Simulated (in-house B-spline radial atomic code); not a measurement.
# Ds³⁰⁺: binding energies from hole states

Aim: binding energies of the shells of Ds³⁰⁺, from runs with electrons taken out, set against the orbital energies of the parent.

Program: in-house B-spline radial atomic code version 1. Level of theory: Dirac-Hartree-Fock, average of configuration, Fermi nucleus, basis-set limit. These are calculated values, not measurements, unless marked.

**1. The system**

| Quantity | Value |
| --- | --- |
| element | darmstadtium (Z = 110) |
| charge | +30 |
| electrons | 80 |
| configuration | [Xe] 4f14 5d10 5f1 6s1 |
| Hamiltonian | Dirac-Coulomb |
| nucleus | Fermi, rms radius 6.052 fm |

Outer shells as boxes (Hund's rule):

[Xe] 4f14 5d10 5f1 6s1
```
[Xe] core
4f [↑↓][↑↓][↑↓][↑↓][↑↓][↑↓][↑↓]
5d [↑↓][↑↓][↑↓][↑↓][↑↓]
5f [↑ ][  ][  ][  ][  ][  ][  ]
6s [↑ ]
```

The boxes draw the filling by Hund's rule, which heavy ions in jj coupling don't follow; these runs average over all states of the configuration.

The configuration is taken from the isoelectronic series, and need not be the lowest at this charge.

Settings, as recorded:

```ini
Z = 110
electrons = 80.0
configuration = [Xe] 4f14 5d10 5f1 6s1
hamiltonian = dirac
method = hf
spin_polarised = False
nucleus = fermi
rms_radius = 6.0522139476378785
mass_number = 282
atomic_mass = 282.166174
speed_of_light = 137.035999084
```

The reference is known from an earlier run: -44669.005925 hartree in all. Up to eight levels, counted from the top:

```csv
orbital,occupation,energy (eV),<r> (bohr)
5s1/2,2,-1543.81,0.4613
5p1/2,2,-1431.70,0.4674
5p3/2,4,-1223.28,0.5350
5d3/2,4,-1051.06,0.5532
5d5/2,6,-1018.12,0.5720
5f5/2,0.428571,-822.11,0.6032
5f7/2,0.571429,-814.16,0.6114
6s1/2,1,-802.98,0.8067
```

**2. The 5s hole**

The settings differ from step 1 so:

```diff
@@ -1,4 +1,4 @@
 Z = 110
-electrons = 80.0
-configuration = [Xe] 4f14 5d10 5f1 6s1
+electrons = 79.0
+configuration = 1s2 2s2 2p6 3s2 3p6 3d10 4s2 4p6 4d10 4f14 5s1 5p6 5d10 5f1 6s1
 hamiltonian = dirac
```

From the run's result record (rounded, not every field):

```text
{
  "status": "converged",
  "iterations": 16,
  "energy [hartree]": {"total": -44612.3893781, "kinetic": 62466.6693606, "nuclear": -119719.171268, "coulomb": 13251.1240139, "exact_exchange": -611.011484633},
  "breit [hartree]": {"gaunt": 82.32181, "retardation": -8.369081, "frequency_dependence": -2.357923},
  "qed [hartree]": {"self_energy": 78.53927, "uehling": -27.03952, "wichmann_kroll": 1.691419},
  "recoil [hartree]": 0.04319949,
  "total_with_corrections [hartree]": -44487.5602046,
  "orbitals [hartree, bohr; first row names the columns]": [
    ["name", "occ", "eps", "<r>"],
    ["1s1/2", 2.0, -6767.6446, 0.010168],
    ["2s1/2", 2.0, -1398.048, 0.041709],
    ["2p1/2", 2.0, -1359.2453, 0.032587],
    ["2p3/2", 4.0, -999.44235, 0.045581],
    ["3s1/2", 2.0, -401.06549, 0.11019],
    ["3p1/2", 2.0, -382.69929, 0.10213],
    ["3p3/2", 4.0, -295.35676, 0.12514],
    ["3d3/2", 4.0, -267.15722, 0.1069],
    ["3d5/2", 6.0, -251.97179, 0.11323],
    ["4s1/2", 2.0, -138.50818, 0.23618],
    ["4p1/2", 2.0, -129.66098, 0.23165],
    ["4p3/2", 4.0, -104.46989, 0.27222],
    ["4d3/2", 4.0, -90.726254, 0.26359],
    ["4d5/2", 6.0, -86.530771, 0.27452],
    ["4f5/2", 6.0, -68.518225, 0.25387],
    ["4f7/2", 8.0, -67.29937, 0.25893],
    ["5s1/2", 1.0, -54.748145, 0.42579],
    ["5p1/2", 2.0, -54.173596, 0.46548],
    ["5p3/2", 4.0, -46.441578, 0.53252],
    ["5d3/2", 4.0, -40.179175, 0.5491],
    ["5d5/2", 6.0, -38.946034, 0.56745],
    ["5f5/2", 0.42857, -31.733723, 0.5952],
    ["5f7/2", 0.57143, -31.430525, 0.60324],
    ["6s1/2", 1.0, -34.588648, 0.83092]
  ],
  "sum_r [bohr^k]": {"-1": 1089.095, "1": 21.22281, "2": 9.404147},
  "energy_minus_base [hartree]": 56.6165465,
  "energy_minus_base_with_corrections [hartree]": 56.4650292
}
```

Wall time 1.1 s (1 thread, shared host).

energy_minus_base is the energy less that of the reference run.

**3. The 5p1/2 hole**

In configurations, a minus sign after the shell means j = l − 1/2 and a plus sign j = l + 1/2; the count of electrons follows.

The settings differ from step 2 so:

```diff
@@ -2,3 +2,3 @@
 electrons = 79.0
-configuration = 1s2 2s2 2p6 3s2 3p6 3d10 4s2 4p6 4d10 4f14 5s1 5p6 5d10 5f1 6s1
+configuration = 1s2 2s2 2p6 3s2 3p6 3d10 4s2 4p6 4d10 4f14 5s2 5p-1 5p+4 5d10 5f1 6s1
 hamiltonian = dirac
```

From the record:

```text
{
  "status": "converged",
  "iterations": 9,
  "energy [hartree]": {"total": -44616.4690422, "kinetic": 62472.5334852, "nuclear": -119729.50537, "coulomb": 13251.9192026, "exact_exchange": -611.416359912},
  "breit [hartree]": {"gaunt": 82.27477, "retardation": -8.367314, "frequency_dependence": -2.361455},
  "qed [hartree]": {"self_energy": 78.62258, "uehling": -27.06918, "wichmann_kroll": 1.692867},
  "recoil [hartree]": 0.04334753,
  "total_with_corrections [hartree]": -44491.63342,
  "orbitals [hartree, bohr; first row names the columns]": [
    ["name", "occ", "eps", "<r>"],
    ["1s1/2", 2.0, -6767.7354, 0.010168],
    ["2s1/2", 2.0, -1398.0887, 0.041707],
    ["2p1/2", 2.0, -1359.2264, 0.032588],
    ["2p3/2", 4.0, -999.45714, 0.045581],
    ["3s1/2", 2.0, -401.0875, 0.11017],
    ["3p1/2", 2.0, -382.65534, 0.10215],
    ["3p3/2", 4.0, -295.35225, 0.12514],
    ["3d3/2", 4.0, -267.13877, 0.1069],
    ["3d5/2", 6.0, -251.96314, 0.11323],
    ["4s1/2", 2.0, -138.54316, 0.2359],
    ["4p1/2", 2.0, -129.59065, 0.23191],
    ["4p3/2", 4.0, -104.47103, 0.27229],
    ["4d3/2", 4.0, -90.691368, 0.26352],
    ["4d5/2", 6.0, -86.52362, 0.27457],
    ["4f5/2", 6.0, -68.491423, 0.25383],
    ["4f7/2", 8.0, -67.285988, 0.25897],
    ["5s1/2", 2.0, -58.294038, 0.45958],
    ["5p1/2", 1.0, -54.384148, 0.46501],
    ["5p3/2", 4.0, -46.529525, 0.53197],
    ["5d3/2", 4.0, -40.076524, 0.54992],
    ["5d5/2", 6.0, -38.969502, 0.56719],
    ["5f5/2", 0.42857, -31.696633, 0.59581],
    ["5f7/2", 0.57143, -31.437002, 0.60312],
    ["6s1/2", 1.0, -30.750844, 0.79824]
  ],
  "sum_r [bohr^k]": {"-1": 1089.19, "1": 21.21755, "2": 9.398184},
  "energy_minus_base [hartree]": 52.5368824,
  "energy_minus_base_with_corrections [hartree]": 52.3918138
}
```

Run time: 0.77 s. Hardware: 1 thread, shared host.

Radial density 4πr²n(r) and radial functions P(r) = rR(r):

```csv
r (bohr),4πr²n,5p3/2,5f7/2,6s1/2
0.00115,75.39,0.0089,0.0000,0.1935
0.00174,109.9,0.0185,0.0000,0.2254
0.00262,148.7,0.0372,0.0000,0.2467
0.00394,182.4,0.0727,0.0000,0.2429
0.00594,196.0,0.1372,0.0001,0.1922
0.00896,181.8,0.2432,0.0004,0.0718
0.0135,164.1,0.3892,0.0017,-0.1178
0.0203,186.3,0.5235,0.0069,-0.3075
0.0307,222.2,0.4983,0.0271,-0.3260
0.0462,194.7,0.1153,0.0925,-0.0034
0.0696,199.4,-0.5340,0.2662,0.4449
0.105,213.6,-0.6464,0.5964,0.2644
0.158,149.1,0.4002,0.9017,-0.5533
0.238,168.8,0.9767,0.6209,-0.2707
0.359,75.89,-0.6121,-0.5372,0.8974
0.541,51.79,-1.6868,-1.4746,-0.1460
0.816,13.00,-0.7171,-1.0125,-1.4315
1.23,0.4819,-0.0649,-0.2066,-0.5482
1.85,0.001034,-0.0008,-0.0080,-0.0304
2.79,1.621e-08,0.0000,0.0000,-0.0001
```

Clear maxima of the radial density (full grid of the record): 0.0059, 0.031, 0.086, 0.24 bohr.

**4. The 5p3/2 hole**

The settings differ from step 3 so:

```diff
@@ -2,3 +2,3 @@
 electrons = 79.0
-configuration = 1s2 2s2 2p6 3s2 3p6 3d10 4s2 4p6 4d10 4f14 5s2 5p-1 5p+4 5d10 5f1 6s1
+configuration = 1s2 2s2 2p6 3s2 3p6 3d10 4s2 4p6 4d10 4f14 5s2 5p-2 5p+3 5d10 5f1 6s1
 hamiltonian = dirac
```

From the record:

```text
{
  "status": "converged",
  "iterations": 9,
  "energy [hartree]": {"total": -44624.1037413, "kinetic": 62506.4873774, "nuclear": -119784.789967, "coulomb": 13266.015564, "exact_exchange": -611.816715288},
  "breit [hartree]": {"gaunt": 82.3461, "retardation": -8.367822, "frequency_dependence": -2.345555},
  "qed [hartree]": {"self_energy": 78.63402, "uehling": -27.08139, "wichmann_kroll": 1.693762},
  "recoil [hartree]": 0.04321444,
  "total_with_corrections [hartree]": -44499.1814089,
  "orbitals [hartree, bohr; first row names the columns]": [
    ["name", "occ", "eps", "<r>"],
    ["1s1/2", 2.0, -6767.3558, 0.010168],
    ["2s1/2", 2.0, -1397.8335, 0.041708],
    ["2p1/2", 2.0, -1359.0072, 0.032588],
    ["2p3/2", 4.0, -999.19813, 0.045582],
    ["3s1/2", 2.0, -400.86554, 0.11018],
    ["3p1/2", 2.0, -382.478, 0.10214],
    ["3p3/2", 4.0, -295.1238, 0.12516],
    ["3d3/2", 4.0, -266.93345, 0.10691],
    ["3d5/2", 6.0, -251.74438, 0.11323],
    ["4s1/2", 2.0, -138.34474, 0.23598],
    ["4p1/2", 2.0, -129.46728, 0.2317],
    ["4p3/2", 4.0, -104.26626, 0.27274],
    ["4d3/2", 4.0, -90.536806, 0.26373],
    ["4d5/2", 6.0, -86.336951, 0.27469],
    ["4f5/2", 6.0, -68.322118, 0.25403],
    ["4f7/2", 8.0, -67.10035, 0.25909],
    ["5s1/2", 2.0, -58.221138, 0.45948],
    ["5p1/2", 2.0, -54.18743, 0.46562],
    ["5p3/2", 3.0, -46.470173, 0.53209],
    ["5d3/2", 4.0, -40.111014, 0.54965],
    ["5d5/2", 6.0, -38.813076, 0.56835],
    ["5f5/2", 0.42857, -31.66555, 0.59641],
    ["5f7/2", 0.57143, -31.340583, 0.60469],
    ["6s1/2", 1.0, -30.71338, 0.79941]
  ],
  "sum_r [bohr^k]": {"-1": 1089.692, "1": 21.16554, "2": 9.340945},
  "energy_minus_base [hartree]": 44.9021833,
  "energy_minus_base_with_corrections [hartree]": 44.8438249
}
```

Run time: 0.75 s. Hardware: 1 thread, shared host.

**5. The 5d3/2 hole**

The settings differ from step 4 so:

```diff
@@ -2,3 +2,3 @@
 electrons = 79.0
-configuration = 1s2 2s2 2p6 3s2 3p6 3d10 4s2 4p6 4d10 4f14 5s2 5p-2 5p+3 5d10 5f1 6s1
+configuration = 1s2 2s2 2p6 3s2 3p6 3d10 4s2 4p6 4d10 4f14 5s2 5p6 5d-3 5d+6 5f1 6s1
 hamiltonian = dirac
```

From the record:

```text
{
  "status": "converged",
  "iterations": 9,
  "energy [hartree]": {"total": -44630.4313583, "kinetic": 62513.5912589, "nuclear": -119800.54865, "coulomb": 13269.1019423, "exact_exchange": -612.575909208},
  "breit [hartree]": {"gaunt": 82.37399, "retardation": -8.37555, "frequency_dependence": -2.356297},
  "qed [hartree]": {"self_energy": 78.65018, "uehling": -27.08128, "wichmann_kroll": 1.693781},
  "recoil [hartree]": 0.04321973,
  "total_with_corrections [hartree]": -44505.4833102,
  "orbitals [hartree, bohr; first row names the columns]": [
    ["name", "occ", "eps", "<r>"],
    ["1s1/2", 2.0, -6767.2375, 0.010168],
    ["2s1/2", 2.0, -1397.7913, 0.041708],
    ["2p1/2", 2.0, -1358.9284, 0.032588],
    ["2p3/2", 4.0, -999.17477, 0.045582],
    ["3s1/2", 2.0, -400.83853, 0.11018],
    ["3p1/2", 2.0, -382.43638, 0.10213],
    ["3p3/2", 4.0, -295.10394, 0.12515],
    ["3d3/2", 4.0, -266.87951, 0.10692],
    ["3d5/2", 6.0, -251.71834, 0.11323],
    ["4s1/2", 2.0, -138.32207, 0.23595],
    ["4p1/2", 2.0, -129.40784, 0.23173],
    ["4p3/2", 4.0, -104.25799, 0.27242],
    ["4d3/2", 4.0, -90.460169, 0.26412],
    ["4d5/2", 6.0, -86.309426, 0.27471],
    ["4f5/2", 6.0, -68.268704, 0.25401],
    ["4f7/2", 8.0, -67.065454, 0.25913],
    ["5s1/2", 2.0, -58.285612, 0.45979],
    ["5p1/2", 2.0, -54.064335, 0.46549],
    ["5p3/2", 4.0, -46.439389, 0.5325],
    ["5d3/2", 3.0, -40.093661, 0.54947],
    ["5d5/2", 6.0, -38.880035, 0.56811],
    ["5f5/2", 0.42857, -31.562189, 0.5973],
    ["5f7/2", 0.57143, -31.354493, 0.60468],
    ["6s1/2", 1.0, -30.711022, 0.79932]
  ],
  "sum_r [bohr^k]": {"-1": 1089.836, "1": 21.14884, "2": 9.318234},
  "energy_minus_base [hartree]": 38.5745664,
  "energy_minus_base_with_corrections [hartree]": 38.5419236
}
```

Wall time 0.74 s (1 thread, shared host).

**6. The 5d5/2 hole**

The settings differ from step 5 so:

```diff
@@ -2,3 +2,3 @@
 electrons = 79.0
-configuration = 1s2 2s2 2p6 3s2 3p6 3d10 4s2 4p6 4d10 4f14 5s2 5p6 5d-3 5d+6 5f1 6s1
+configuration = 1s2 2s2 2p6 3s2 3p6 3d10 4s2 4p6 4d10 4f14 5s2 5p6 5d-4 5d+5 5f1 6s1
 hamiltonian = dirac
```

From the record:

```text
{
  "status": "converged",
  "iterations": 9,
  "energy [hartree]": {"total": -44631.6354802, "kinetic": 62517.2335824, "nuclear": -119808.533152, "coulomb": 13272.3208069, "exact_exchange": -612.65671743},
  "breit [hartree]": {"gaunt": 82.38898, "retardation": -8.375481, "frequency_dependence": -2.355327},
  "qed [hartree]": {"self_energy": 78.64732, "uehling": -27.08107, "wichmann_kroll": 1.693769},
  "recoil [hartree]": 0.04322101,
  "total_with_corrections [hartree]": -44506.6740691,
  "orbitals [hartree, bohr; first row names the columns]": [
    ["name", "occ", "eps", "<r>"],
    ["1s1/2", 2.0, -6767.1631, 0.010168],
    ["2s1/2", 2.0, -1397.7275, 0.041709],
    ["2p1/2", 2.0, -1358.8798, 0.032589],
    ["2p3/2", 4.0, -999.09886, 0.045582],
    ["3s1/2", 2.0, -400.79082, 0.11018],
    ["3p1/2", 2.0, -382.39488, 0.10214],
    ["3p3/2", 4.0, -295.05374, 0.12515],
    ["3d3/2", 4.0, -266.85628, 0.10691],
    ["3d5/2", 6.0, -251.65647, 0.11324],
    ["4s1/2", 2.0, -138.27991, 0.23595],
    ["4p1/2", 2.0, -129.39008, 0.2317],
    ["4p3/2", 4.0, -104.21136, 0.27245],
    ["4d3/2", 4.0, -90.460064, 0.26376],
    ["4d5/2", 6.0, -86.244882, 0.27511],
    ["4f5/2", 6.0, -68.242749, 0.25406],
    ["4f7/2", 8.0, -67.016553, 0.25913],
    ["5s1/2", 2.0, -58.262431, 0.45985],
    ["5p1/2", 2.0, -54.164922, 0.46589],
    ["5p3/2", 4.0, -46.351827, 0.53262],
    ["5d3/2", 4.0, -40.089852, 0.54994],
    ["5d5/2", 5.0, -38.85057, 0.56798],
    ["5f5/2", 0.42857, -31.63298, 0.59697],
    ["5f7/2", 0.57143, -31.271448, 0.60538],
    ["6s1/2", 1.0, -30.70019, 0.79958]
  ],
  "sum_r [bohr^k]": {"-1": 1089.908, "1": 21.13468, "2": 9.300353},
  "energy_minus_base [hartree]": 37.3704444,
  "energy_minus_base_with_corrections [hartree]": 37.3511648
}
```

Wall time 0.75 s (1 thread, shared host).

**7. The 5f hole**

The settings differ from step 6 so:

```diff
@@ -2,3 +2,3 @@
 electrons = 79.0
-configuration = 1s2 2s2 2p6 3s2 3p6 3d10 4s2 4p6 4d10 4f14 5s2 5p6 5d-4 5d+5 5f1 6s1
+configuration = 1s2 2s2 2p6 3s2 3p6 3d10 4s2 4p6 4d10 4f14 5s2 5p6 5d10 6s1
 hamiltonian = dirac
```

From the record:

```text
{
  "status": "converged",
  "iterations": 9,
  "energy [hartree]": {"total": -44638.9977837, "kinetic": 62524.8011468, "nuclear": -119829.063413, "coulomb": 13279.8340802, "exact_exchange": -614.569597278},
  "breit [hartree]": {"gaunt": 82.41432, "retardation": -8.380111, "frequency_dependence": -2.356039},
  "qed [hartree]": {"self_energy": 78.64881, "uehling": -27.08057, "wichmann_kroll": 1.693738},
  "recoil [hartree]": 0.04323127,
  "total_with_corrections [hartree]": -44514.0144034,
  "orbitals [hartree, bohr; first row names the columns]": [
    ["name", "occ", "eps", "<r>"],
    ["1s1/2", 2.0, -6766.972, 0.010168],
    ["2s1/2", 2.0, -1397.5649, 0.04171],
    ["2p1/2", 2.0, -1358.6999, 0.03259],
    ["2p3/2", 4.0, -998.94982, 0.045584],
    ["3s1/2", 2.0, -400.71153, 0.11018],
    ["3p1/2", 2.0, -382.3054, 0.10214],
    ["3p3/2", 4.0, -294.98048, 0.12516],
    ["3d3/2", 4.0, -266.7612, 0.10691],
    ["3d5/2", 6.0, -251.58187, 0.11324],
    ["4s1/2", 2.0, -138.22245, 0.23595],
    ["4p1/2", 2.0, -129.32431, 0.2317],
    ["4p3/2", 4.0, -104.15441, 0.27245],
    ["4d3/2", 4.0, -90.391243, 0.26377],
    ["4d5/2", 6.0, -86.20213, 0.27474],
    ["4f5/2", 6.0, -68.172819, 0.25409],
    ["4f7/2", 8.0, -66.955824, 0.25917],
    ["5s1/2", 2.0, -58.243636, 0.46008],
    ["5p1/2", 2.0, -54.111355, 0.46603],
    ["5p3/2", 4.0, -46.386185, 0.5328],
    ["5d3/2", 4.0, -40.021581, 0.55022],
    ["5d5/2", 6.0, -38.794699, 0.56862],
    ["6s1/2", 1.0, -30.687016, 0.79977]
  ],
  "sum_r [bohr^k]": {"-1": 1090.095, "1": 21.10594, "2": 9.258294},
  "energy_minus_base [hartree]": 30.0081409,
  "energy_minus_base_with_corrections [hartree]": 30.0108304
}
```

Run time: 0.63 s. Hardware: 1 thread, shared host.

**8. The 6s hole**

The settings differ from step 7 so:

```diff
@@ -2,3 +2,3 @@
 electrons = 79.0
-configuration = 1s2 2s2 2p6 3s2 3p6 3d10 4s2 4p6 4d10 4f14 5s2 5p6 5d10 6s1
+configuration = 1s2 2s2 2p6 3s2 3p6 3d10 4s2 4p6 4d10 4f14 5s2 5p6 5d10 5f1
 hamiltonian = dirac
```

From the record:

```text
{
  "status": "converged",
  "iterations": 9,
  "energy [hartree]": {"total": -44639.5107665, "kinetic": 62511.6777264, "nuclear": -119841.195677, "coulomb": 13305.1684917, "exact_exchange": -615.161307387},
  "breit [hartree]": {"gaunt": 82.37945, "retardation": -8.376342, "frequency_dependence": -2.356527},
  "qed [hartree]": {"self_energy": 78.60274, "uehling": -27.06358, "wichmann_kroll": 1.692774},
  "recoil [hartree]": 0.04321457,
  "total_with_corrections [hartree]": -44514.5890341,
  "orbitals [hartree, bohr; first row names the columns]": [
    ["name", "occ", "eps", "<r>"],
    ["1s1/2", 2.0, -6766.725, 0.010168],
    ["2s1/2", 2.0, -1397.2279, 0.041709],
    ["2p1/2", 2.0, -1358.391, 0.032589],
    ["2p3/2", 4.0, -998.61464, 0.045583],
    ["3s1/2", 2.0, -400.31752, 0.11019],
    ["3p1/2", 2.0, -381.92627, 0.10214],
    ["3p3/2", 4.0, -294.60024, 0.12516],
    ["3d3/2", 4.0, -266.38565, 0.10692],
    ["3d5/2", 6.0, -251.20468, 0.11324],
    ["4s1/2", 2.0, -137.85694, 0.23603],
    ["4p1/2", 2.0, -128.9725, 0.23175],
    ["4p3/2", 4.0, -103.81532, 0.27252],
    ["4d3/2", 4.0, -90.054258, 0.26387],
    ["4d5/2", 6.0, -85.868247, 0.27486],
    ["4f5/2", 6.0, -67.836419, 0.25423],
    ["4f7/2", 8.0, -66.621046, 0.25933],
    ["5s1/2", 2.0, -57.948355, 0.46089],
    ["5p1/2", 2.0, -53.850676, 0.46676],
    ["5p3/2", 4.0, -46.156251, 0.53343],
    ["5d3/2", 4.0, -39.82444, 0.55139],
    ["5d5/2", 6.0, -38.603737, 0.56984],
    ["5f5/2", 0.42857, -31.390425, 0.5998],
    ["5f7/2", 0.57143, -31.093918, 0.60791]
  ],
  "sum_r [bohr^k]": {"-1": 1090.205, "1": 20.93196, "2": 8.985562},
  "energy_minus_base [hartree]": 29.4951581,
  "energy_minus_base_with_corrections [hartree]": 29.4361997
}
```

It took 0.67 s on 1 thread, shared host.

**9. Binding energies**

| hole | ΔSCF (eV) | with Breit, QED, recoil (eV) | −ε of the parent (eV) | −ε less ΔSCF (eV) |
| --- | --- | --- | --- | --- |
| 5s | 1540.61 | 1536.49 | 1543.81 | 3.20 |
| 5p1/2 | 1429.60 | 1425.65 | 1431.70 | 2.10 |
| 5p3/2 | 1221.85 | 1220.26 | 1223.28 | 1.43 |
| 5d3/2 | 1049.67 | 1048.78 | 1051.06 | 1.39 |
| 5d5/2 | 1016.90 | 1016.38 | 1018.12 | 1.22 |
| 5f | 816.56 | 816.64 | - | - |
| 6s | 802.60 | 801.00 | 802.98 | 0.37 |

**Reading.** Relaxation of the remaining electrons brings each binding energy under −ε, by 3.2 eV for 5s and 0.37 eV for 6s. Two partly filled shells share a symmetry and can mix in the average, which may lower the energy, in these hole states: 5s. A dash stands where an open shell is averaged over j, so that no single parent level belongs to the hole. Values are for the free ion, measured from the vacuum level.
